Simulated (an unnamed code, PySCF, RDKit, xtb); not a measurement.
# Which structure has the formula CHBrClF?

Given the formula CHBrClF and nothing else, which arrangement of the atoms is the most stable in the gas at 200 K, and what are its properties?

The funnel: GFN2-xTB relaxations, single points with a density functional, relaxations at PBE0-D3(BJ)/pcseg-1, harmonic vibrations, and a last energy at a higher level. All values are calculated.

4 further runs of the same task are left out: 4 set aside as unsound or not needed.

## Step 1: Possible bonding patterns

All bonding patterns within simple valence rules are listed by program: one Lewis structure each, at most two rings and one unusual centre or charged pair. O–O, O–halogen and N–halogen bonds and N–N–N chains are not drawn. That gives 1 candidate.

```tsv
label	SMILES	spin
c636	F[C@H](Cl)Br	singlet
```

Candidates are built by distance geometry, with a force field where one applies, in up to four conformers (letters a to d). 6 starts with atoms placed at random are added, to find patterns that the rules miss.

## Step 2: Cheap relaxation of all starts

All 7 starts are relaxed the same way. One of them, c647 (atoms placed at random), in full:

The input, start.xyz:

```xyz
5
c647
C      0.959450    -0.931570     0.992050
Br     1.443190     1.156510     0.920900
Cl     0.158510    -0.466840    -1.436410
F      1.825590    -0.420830     0.373330
H     -0.432100     1.500620     0.766720
```

Launch:

```
$ xtb start.xyz --gfn 2 --opt
```

Log, cut to the lines that bear on the results:

```text
* xtb version 6.7.1
[...]
          :  # basis functions                  29          :
[...]
          :  # electrons                        26          :
[...]
          :  Hamiltonian                  GFN2-xTB          :
[...]
          :  net charge                          0          :
          :  unpaired electrons                  0          :
[...]
   *** convergence criteria satisfied after 33 iterations ***
[...]
   *** GEOMETRY OPTIMIZATION CONVERGED AFTER 54 ITERATIONS ***
[...]
   *** convergence criteria satisfied after 3 iterations ***
[...]
         ::                     SUMMARY                     ::
         :::::::::::::::::::::::::::::::::::::::::::::::::::::
         :: total energy             -15.905986844601 Eh    ::
         :: gradient norm              0.000173662579 Eh/a0 ::
         :: HOMO-LUMO gap              2.369175005276 eV    ::
         ::.................................................::
         :: SCC energy               -15.934942536294 Eh    ::
         :: -> isotropic ES            0.012490924558 Eh    ::
         :: -> anisotropic ES         -0.002574980536 Eh    ::
         :: -> anisotropic XC         -0.003582777720 Eh    ::
         :: -> dispersion             -0.002954692373 Eh    ::
         :: repulsion energy           0.028955691693 Eh    ::
         :: add. restraining           0.000000000000 Eh    ::
         :: total charge              -0.000000000000 e     ::
         :::::::::::::::::::::::::::::::::::::::::::::::::::::
[...]
        13        2.0000           -0.4097838             -11.1508 (HOMO)
        14                         -0.3227183              -8.7816 (LUMO)
[...]
     #   Z          covCN         q      C6AA      α(0)
     1   6          1.984     0.051    29.749     8.808
     2  35          1.186    -0.173   189.860    22.217
     3  17          0.970    -0.043   100.510    15.338
     4   9          0.856    -0.128    10.516     3.831
     5   1          0.872     0.293     0.733     1.341
[...]
     #   Z sym  total        # sym  WBO       # sym  WBO       # sym  WBO
 ---------------------------------------------------------------------------
     1   6      2.712 --     3      1.291     4      1.171     2      0.248
     2  35      1.235 --     5      0.911     1      0.248
     3  17      1.425 --     1      1.291
     4   9      1.291 --     1      1.171
     5   1      0.914 --     2      0.911
 ---------------------------------------------------------------------------
[...]
molecular dipole:
                 x           y           z       tot (Debye)
 q only:       -0.773       0.487       0.701
   full:       -0.687       0.094       0.302       1.922
molecular quadrupole (traceless):
[...]
          | TOTAL ENERGY              -15.905986844601 Eh   |
          | GRADIENT NORM               0.000173662579 Eh/α |
          | HOMO-LUMO GAP               2.369175005276 eV   |
           -------------------------------------------------
[...]
```

## Step 3: Distinct minima at GFN2-xTB

7 of the 7 relaxations converged; 1 ended on a minimum already found. 6 distinct structures remain:

```tsv
label	start	SMILES after	spin	energy (kcal/mol)	note
c636a	drawn	F[C@H](Cl)Br	singlet	0.0	
c647	random	Br.F[C]Cl	singlet	56.4	fell apart
c758	random	Br.F[C]Cl	singlet	59.5	fell apart
c525	random	[Cl][CH][Br].[F] ‡	singlet	60.8	fell apart
c310	random	Cl[C]Br.F	singlet	61.6	fell apart
c491	random	[C][BrH]([F])[Cl] ‡	singlet	189.3
```

‡ marks the bonded skeleton alone, with all bonds drawn single: no Lewis structure was assigned that passes a check against the bond lengths.

## Step 4: Screening with a density functional

A choice of the minima (the low ones first, few conformers of a pattern, up to a cap) and the lowest that fell apart get a single point at r2SCAN-D4/def2-SVP on the tight-binding geometry, and one at HF/STO-3G for comparison. The lowest singlets are also tried as triplets at the same geometry (label ending in t). The first, c636a:

The input, input.yaml:

```yaml
crystal:
  periodic: [false, false, false]
  atoms:
    - symbol: C
      position_ang: [-1.077172, 0.631588, 1.991417]
    - symbol: Br
      position_ang: [0.408745, -0.618623, 1.840314]
    - symbol: Cl
      position_ang: [-2.642745, -0.205636, 1.947708]
    - symbol: F
      position_ang: [-0.953201, 1.293407, 3.144878]
    - symbol: H
      position_ang: [-1.011903, 1.340379, 1.159901]
basis:
  gaussian: {orbitals: def2-SVP}
hamiltonian: {xc: {name: r2SCAN}, dispersion: d4}
scf: {lower_state_search: "off"}
```

Launch:

```
$ dft run input.yaml --threads 1 --pin off --max-ram 2610MiB --events-out events.jsonl --progress --plain --runs-dir runs
```

Log, cut to the lines that bear on the results:

```text
Warning: RAYON_NUM_THREADS=1 ignored (pool sized by the plan → 1); use --threads N
Functional definition: r2SCAN
  name "r2SCAN"
[...]
904 factors; their error is unknown
[...]
mean field -86320.63997405 eV, -3172.2250088151 hartree, gradient 8.4e-7 eV, S^2 0.000000; 0 other end points of the search recorded, 0 dependent functions left out
reference -86320.63997921 eV, -3172.2250090046 hartree; 34, 34 occupied and 49, 49 virtual orbitals, 904 factors
Total energy: -86320.66543364 eV, -3172.2259444377 hartree
Checks for a lower state left out: stability, starts, cluster_reference, orbital_swaps, neighbouring_geometries, increment
```

It took 2.3 s on 1 thread of Arm Neoverse V1, shared host.

Relative energies in kcal/mol, each column from its lowest structure that stays in one piece:

```tsv
label	SMILES	spin	GFN2-xTB	HF/STO-3G	r2SCAN-D4/def2-SVP
c636a	F[C@H](Cl)Br	singlet	0.0	0.0	0.0
c647	Br.F[C]Cl	singlet	56.4	78.1	64.9
c636at	F[C@H](Cl)Br	triplet	–	–	124.5
c491	[C][BrH]([F])[Cl] ‡	singlet	189.3	457.4	234.3
c491t	[C][BrH]([F])[Cl] ‡	triplet	–	–	259.4
```

‡ marks the bonded skeleton alone, with all bonds drawn single: no Lewis structure was assigned that passes a check against the bond lengths.

## Step 5: Relaxing the best candidates

3 candidates are relaxed at PBE0-D3(BJ)/pcseg-1 (chosen among the lowest in one piece, with other spins of them). The first, c636a:

The input, input.yaml:

```yaml
crystal:
  periodic: [false, false, false]
  atoms:
    - {symbol: C, position_ang: [-1.077172, 0.631588, 1.991417]}
    - {symbol: Br, position_ang: [0.408745, -0.618623, 1.840314]}
    - {symbol: Cl, position_ang: [-2.642745, -0.205636, 1.947708]}
    - {symbol: F, position_ang: [-0.953201, 1.293407, 3.144878]}
    - {symbol: H, position_ang: [-1.011903, 1.340379, 1.159901]}
basis:
  gaussian:
    orbitals: pcseg-1.json
hamiltonian:
  xc: {name: PBE0}
  dispersion: d3bj
relax:
  f_tol: 0.003
scf:
  lower_state_search: off
```

The basis set pcseg-1 is read from a file made from the Basis Set Exchange's data (not shown).

Launch:

```
$ dft run input.yaml --threads 1 --pin off --max-ram 2610MiB --events-out events.jsonl --progress --plain --runs-dir runs
```

Log, cut to the lines that bear on the results:

```text
Warning: RAYON_NUM_THREADS=1 ignored (pool sized by the plan → 1); use --threads N
[...]
Functional definition: PBE0
  name "PBE0"
[...]
817 factors; integrals over basis functions are off by at most 5.3e-4 eV
[...]
mean field -86313.21128118 eV, -3171.9520093874 hartree, gradient 3.1e-6 eV, S^2 0.000000; 0 other end points of the search recorded, 0 dependent functions left out
[...]
reference -86313.21130109 eV, -3171.9520101192 hartree; 34, 34 occupied and 44, 44 virtual orbitals, 817 factors
relax step   1: F+E_penalty+E_count = -86313.30885839 eV  Δ(F+E_penalty+E_count) = +0.000e0 eV  max|allowed force component| = 2.421e-1 eV/Å  Δτ_max = 0.0000 Å  (14 SCF iters, accepted)
[...]
relax step   4: F+E_penalty+E_count = -86313.31424938 eV  Δ(F+E_penalty+E_count) = -1.591e-4 eV  max|allowed force component| = 2.549e-2 eV/Å  Δτ_max = 0.0019 Å  (14 SCF iters, accepted)
[...]
relax step   5: F+E_penalty+E_count = -86313.31427450 eV  Δ(F+E_penalty+E_count) = -2.512e-5 eV  max|allowed force component| = 2.073e-3 eV/Å  Δτ_max = 0.0008 Å  (13 SCF iters, accepted)
Total energy: -86313.31429438 eV, -3171.9557950528 hartree
Atom 0 at    -1.076973     0.629063     1.997585 Å, force    -0.002073     0.000219     0.001494 eV/Å
Atom 1 at     0.409071    -0.613938     1.831132 Å, force     0.001028    -0.001934    -0.000623 eV/Å
Atom 2 at    -2.634717    -0.193306     1.944392 Å, force     0.001948     0.000439     0.000636 eV/Å
Atom 3 at    -0.960465     1.297403     3.153225 Å, force    -0.001298     0.000013    -0.001786 eV/Å
Atom 4 at    -1.013191     1.321893     1.157884 Å, force     0.000394     0.001263     0.000280 eV/Å
Dipole moment:     0.018368     0.137569    -0.242278 e Å
Checks for a lower state left out: stability, starts, cluster_reference, orbital_swaps, neighbouring_geometries, increment
```

Run time: 13 s. Hardware: 1 thread of Arm Neoverse V1, shared host.

Energy change by step (eV): 0.0000, -0.0044, -0.0052, -0.0054, -0.0054.

After the run. Bond lengths: C1–Br2 1.945 Å, C1–Cl3 1.762 Å, C1–F4 1.340 Å, C1–H5 1.090 Å. Angles: Br2–C1–Cl3 112.0°, Br2–C1–F4 109.0°, Cl3–C1–F4 109.6°, Br2–C1–H5 107.2°, Cl3–C1–H5 109.0°, F4–C1–H5 110.0°.

## Step 6: After refinement

```tsv
label	spin	r2SCAN-D4/def2-SVP (kcal/mol)	PBE0-D3(BJ)/pcseg-1, relaxed (kcal/mol)	time	note
c636a	singlet	0.0	0.0	13 s	
c636at	triplet	124.5	62.6	5.5 min	fell apart (F[CH]Cl.[Br])
c491	singlet	234.3	237.1	25 s
```

c636a: Bond lengths: C1–Br2 1.945 Å, C1–Cl3 1.762 Å, C1–F4 1.340 Å, C1–H5 1.090 Å. Angles: Br2–C1–Cl3 112.0°, Br2–C1–F4 109.0°, Cl3–C1–F4 109.6°, Br2–C1–H5 107.2°, Cl3–C1–H5 109.0°, F4–C1–H5 110.0°.

c636at: Bond lengths: C1–Cl3 1.728 Å, C1–F4 1.323 Å, C1–H5 1.091 Å. Angles: Cl3–C1–F4 113.6°, Cl3–C1–H5 115.4°, F4–C1–H5 115.1°.

c491: Bond lengths: C1–Br2 1.708 Å, Br2–Cl3 2.503 Å, Br2–F4 1.964 Å, Br2–H5 1.481 Å. Angles: C1–Br2–Cl3 130.9°, C1–Br2–F4 132.8°, Cl3–Br2–F4 91.2°, C1–Br2–H5 117.2°, Cl3–Br2–H5 87.1°, F4–Br2–H5 79.4°.

## Step 7: Vibrations and thermal terms

The lowest few in one piece go on as finalists (c636at drops out). Harmonic vibrations at PBE0-D3(BJ)/pcseg-1 test each finalist and give the zero-point energy and the thermal terms. The first, c636a:

The input, input.yaml:

```yaml
crystal:
  periodic: [false, false, false]
  atoms:
    - {symbol: C, position_ang: [-1.076973, 0.629063, 1.997585]}
    - {symbol: Br, position_ang: [0.409071, -0.613938, 1.831132]}
    - {symbol: Cl, position_ang: [-2.634717, -0.193306, 1.944392]}
    - {symbol: F, position_ang: [-0.960465, 1.297403, 3.153225]}
    - {symbol: H, position_ang: [-1.013191, 1.321893, 1.157884]}
basis:
  gaussian:
    orbitals: pcseg-1.json
hamiltonian:
  xc: {name: PBE0}
  dispersion: d3bj
scf:
  lower_state_search: off
phonons: {}
```

The basis set pcseg-1 is read from a file made from the Basis Set Exchange's data (not shown).

Launch:

```
$ dft run input.yaml --threads 1 --pin off --max-ram 2610MiB --events-out events.jsonl --progress --plain --runs-dir runs
```

Log, cut to the lines that bear on the results:

```text
Warning: RAYON_NUM_THREADS=1 ignored (pool sized by the plan → 1); use --threads N
[... 2 set-up lines as earlier in the session ...]
[...]
817 factors; integrals over basis functions are off by at most 5.2e-4 eV
[...]
mean field -86313.21661441 eV, -3171.9522053800 hartree, gradient 3.0e-6 eV, S^2 0.000000; 0 other end points of the search recorded, 0 dependent functions left out
[...]
reference -86313.21663429 eV, -3171.9522061105 hartree; 34, 34 occupied and 44, 44 virtual orbitals, 817 factors
[...]
817 factors; integrals over basis functions are off by at most 5.2e-4 eV
mean field -86313.21652673 eV, -3171.9522021580 hartree, gradient 2.0e-6 eV, S^2 0.000000; 0 other end points of the search recorded, 0 dependent functions left out
[...]
reference -86313.21654661 eV, -3171.9522028884 hartree; 34, 34 occupied and 44, 44 virtual orbitals, 817 factors
[...]
817 factors; integrals over basis functions are off by at most 5.2e-4 eV
[...]
reference -86313.21656198 eV, -3171.9522034534 hartree; 34, 34 occupied and 44, 44 virtual orbitals, 817 factors
Total energy: -86313.31429451 eV, -3171.9557950574 hartree
Atom 0 at    -1.076973     0.629063     1.997585 Å, force    -0.002086     0.000227     0.001543 eV/Å
Atom 1 at     0.409071    -0.613938     1.831132 Å, force     0.001037    -0.001939    -0.000628 eV/Å
Atom 2 at    -2.634717    -0.193306     1.944392 Å, force     0.001953     0.000444     0.000636 eV/Å
Atom 3 at    -0.960465     1.297403     3.153225 Å, force    -0.001303    -0.000002    -0.001816 eV/Å
Atom 4 at    -1.013191     1.321893     1.157884 Å, force     0.000398     0.001271     0.000266 eV/Å
Dipole moment:     0.018369     0.137569    -0.242278 e Å
Vibrations: 224.91 315.05 430.39 660.74 784.05 1136.96 1226.50 1331.28 3197.96 cm⁻¹, zero-point energy 0.577013 eV
Checks for a lower state left out: stability, starts, cluster_reference, orbital_swaps, neighbouring_geometries, increment
```

Wall time 65 s (1 thread of Arm Neoverse V1, shared host).

## Step 8: Zero-point energy and free-energy terms

At 200 K and 1 atm, ideal gas, rigid rotor and harmonic oscillator:

```tsv
label	SMILES	spin	point group	lowest mode (cm⁻¹)	zero-point (kcal/mol)	G − E (kcal/mol)
c636a	F[C@H](Cl)Br	singlet	C1	225	13.3	1.5
c491	[C][BrH]([F])[Cl] ‡	singlet	C1	108	7.8	-4.5
```

Chiral structures get −RT ln 2 for their mirror image.

‡ marks the bonded skeleton alone, with all bonds drawn single: no Lewis structure was assigned that passes a check against the bond lengths.

## Step 9: Energies at the top level

Each finalist gets a single point at CCSD(T)/def2-TZVP.

c636a, CCSD(T)/def2-TZVP:

The input, input.yaml:

```yaml
crystal:
  periodic: [false, false, false]
  atoms:
    - symbol: C
      position_ang: [-1.076973, 0.629063, 1.997585]
    - symbol: Br
      position_ang: [0.409071, -0.613938, 1.831132]
    - symbol: Cl
      position_ang: [-2.634717, -0.193306, 1.944392]
    - symbol: F
      position_ang: [-0.960465, 1.297403, 3.153225]
    - symbol: H
      position_ang: [-1.013191, 1.321893, 1.157884]
basis:
  gaussian:
    orbitals: def2-TZVP
total_charge: 0
correlation:
  method: ccsd_t
  frozen_orbitals: {Br: 9, F: 1, Cl: 5, C: 1, H: 0}
```

Launch:

```
$ dft run input.yaml --threads 1 --pin off --max-ram 2610MiB --events-out events.jsonl --progress --plain --runs-dir runs
```

Log, cut to the lines that bear on the results:

```text
Warning: RAYON_NUM_THREADS=1 ignored (pool sized by the plan → 1); use --threads N
Functional definition: HF
  name "HF"
[...]
1007 factors; integrals over basis functions are off by at most 1.1e-3 eV
[...]
mean field -86256.16137473 eV, -3169.8554639951 hartree, gradient 1.7e-6 eV, S^2 0.000000; 0 other end points of the search recorded, 0 dependent functions left out
16 core orbitals not correlated: weight in the atoms' cores, before any rotation towards them, 1.000 or more for the frozen orbitals, at most 0.000 for the correlated occupied ones
reference -86256.16137473 eV, -3169.8554639951 hartree; 18, 18 occupied and 119, 119 virtual orbitals, 1007 factors
second order -23.81613536 eV of doubles, -0.00000000 eV of singles
cycle   1  -23.84356794 eV  change   -2.7e-2 eV  update   9.9e-2
[...]
cycle   9  -24.47479780 eV  change   -1.7e-5 eV  update   2.2e-5
perturbative correction -0.93624242 eV, -0.0344062743 hartree
Total energy: -86281.57241494 eV, -3170.7893024988 hartree
```

Run time: 90 s. Hardware: 1 thread of Arm Neoverse V1, shared host; peak memory 1.1 GiB.

## Step 10: c491 at CCSD(T)/def2-TZVP

The input, input.yaml:

```yaml
crystal:
  periodic: [false, false, false]
  atoms:
    - {symbol: C, position_ang: [-0.650649, -1.386154, -0.252393]}
    - {symbol: Br, position_ang: [-0.619423, 0.279829, 0.122444]}
    - {symbol: Cl, position_ang: [-0.061877, 2.267676, -1.292628]}
    - {symbol: F, position_ang: [-1.683912, 1.394744, 1.339826]}
    - {symbol: H, position_ang: [0.432621, 0.744485, 1.054911]}
basis:
  gaussian: {orbitals: def2-TZVP}
correlation: {method: ccsd_t, frozen_orbitals: {Br: 9, F: 1, Cl: 5, C: 1, H: 0}}
```

Launch:

```
$ dft run input.yaml --threads 1 --pin off --max-ram 2610MiB --events-out events.jsonl --progress --plain --runs-dir runs
```

Log, cut to the lines that bear on the results:

```text
Warning: RAYON_NUM_THREADS=1 ignored (pool sized by the plan → 1); use --threads N
[... 2 set-up lines as earlier in the session ...]
[...]
994 factors; integrals over basis functions are off by at most 1.0e-3 eV
[...]
mean field -86243.92296290 eV, -3169.4057106559 hartree, gradient 2.9e-6 eV, S^2 0.000000; 4 other end points of the search recorded, 0 dependent functions left out; unrestricted orbitals would lower it
[...]
unrestricted determinant -86245.58034723 eV, -3169.4666184066 hartree, S^2 1.4924
16 core orbitals not correlated: weight in the atoms' cores, before any rotation towards them, 1.000 or more for the frozen orbitals, at most 0.000 for the correlated occupied ones
reference -86243.92296290 eV, -3169.4057106559 hartree; 18, 18 occupied and 119, 119 virtual orbitals, 994 factors
second order -25.82940128 eV of doubles, -0.00000000 eV of singles
cycle   1  -24.53062099 eV  change     1.3e0 eV  update   2.8e-1
[...]
cycle  18  -26.02895462 eV  change    2.4e-6 eV  update   2.3e-5
perturbative correction -1.67888429 eV, -0.0616978598 hartree
Total energy: -86271.63080182 eV, -3170.4239549551 hartree
```

It took 3.2 min on 1 thread of Arm Neoverse V1, shared host; peak memory 1.1 GiB.

For c491 the log finds that unrestricted Hartree-Fock orbitals lie lower, a sign to watch the closed-shell reference there.

## Step 11: The ranking

Energies in kcal/mol from c636a; G adds the thermal terms to the CCSD(T)/def2-TZVP energy. The columns left of the relaxed level are at the tight-binding geometries.

```tsv
label	SMILES	spin	GFN2-xTB	HF/STO-3G	r2SCAN-D4/def2-SVP	PBE0-D3(BJ)/pcseg-1	HF/def2-TZVP	MP2/def2-TZVP	CCSD(T)/def2-TZVP	G	share at equilibrium	T1
c636a	F[C@H](Cl)Br	singlet	0.0	0.0	0.0	0.0	0.0	0.0	0.0	0.0	100.0 %	0.010
c491	[C][BrH]([F])[Cl] ‡	singlet	189.3	457.4	234.3	237.1	282.2	235.8	229.3	223.3	< 0.1 %	0.042
```

‡ marks the bonded skeleton alone, with all bonds drawn single: no Lewis structure was assigned that passes a check against the bond lengths.

Lowest found: c636a, `F[C@H](Cl)Br`, a singlet of point group C1. Bond lengths: C1–Br2 1.945 Å, C1–Cl3 1.762 Å, C1–F4 1.340 Å, C1–H5 1.090 Å. Angles: Br2–C1–Cl3 112.0°, Br2–C1–F4 109.0°, Cl3–C1–F4 109.6°, Br2–C1–H5 107.2°, Cl3–C1–H5 109.0°, F4–C1–H5 110.0°.

```xyz
5

C    -1.0770    0.6291    1.9976
Br    0.4091   -0.6139    1.8311
Cl   -2.6347   -0.1933    1.9444
F    -0.9605    1.2974    3.1532
H    -1.0132    1.3219    1.1579
```

## Step 12: Density, orbitals and dipole (PBE0/def2-TZVPD)

The input, input.yaml:

```yaml
crystal:
  periodic: [false, false, false]
  atoms:
    - {symbol: C, position_ang: [-1.076973, 0.629063, 1.997585]}
    - {symbol: Br, position_ang: [0.409071, -0.613938, 1.831132]}
    - {symbol: Cl, position_ang: [-2.634717, -0.193306, 1.944392]}
    - {symbol: F, position_ang: [-0.960465, 1.297403, 3.153225]}
    - {symbol: H, position_ang: [-1.013191, 1.321893, 1.157884]}
basis:
  gaussian:
    orbitals: def2-TZVPD
hamiltonian:
  xc: pbe0
output:
  forces: true
  orbitals: {seedname: orbitals}
```

Launch:

```
$ dft run input.yaml --threads 1 --pin off --max-ram 2610MiB --events-out events.jsonl --progress --plain --runs-dir runs
```

Log, cut to the lines that bear on the results:

```text
Warning: RAYON_NUM_THREADS=1 ignored (pool sized by the plan → 1); use --threads N
[... 2 set-up lines as earlier in the session ...]
[...]
1202 factors; their error is unknown
[...]
mean field -86324.88569420 eV, -3172.3810361528 hartree, gradient 2.8e-5 eV, S^2 0.000000; 0 other end points of the search recorded, 0 dependent functions left out
[...]
reference -86324.88573964 eV, -3172.3810378226 hartree; 34, 34 occupied and 155, 155 virtual orbitals, 1202 factors
Total energy: -86324.88573964 eV, -3172.3810378226 hartree
Atom 0 at    -1.076973     0.629063     1.997585 Å, force    -0.008067    -0.086327    -0.013488 eV/Å
Atom 1 at     0.409071    -0.613938     1.831132 Å, force    -0.165146     0.108121     0.001683 eV/Å
Atom 2 at    -2.634717    -0.193306     1.944392 Å, force     0.210897     0.093653    -0.010895 eV/Å
Atom 3 at    -0.960465     1.297403     3.153225 Å, force    -0.015287    -0.024926    -0.066558 eV/Å
Atom 4 at    -1.013191     1.321893     1.157884 Å, force    -0.022397    -0.090520     0.089259 eV/Å
Dipole moment:    -0.003224     0.132273    -0.211815 e Å
```

It took 12 s on 1 thread of Arm Neoverse V1, shared host.

(Continued in part 2 of 2.)
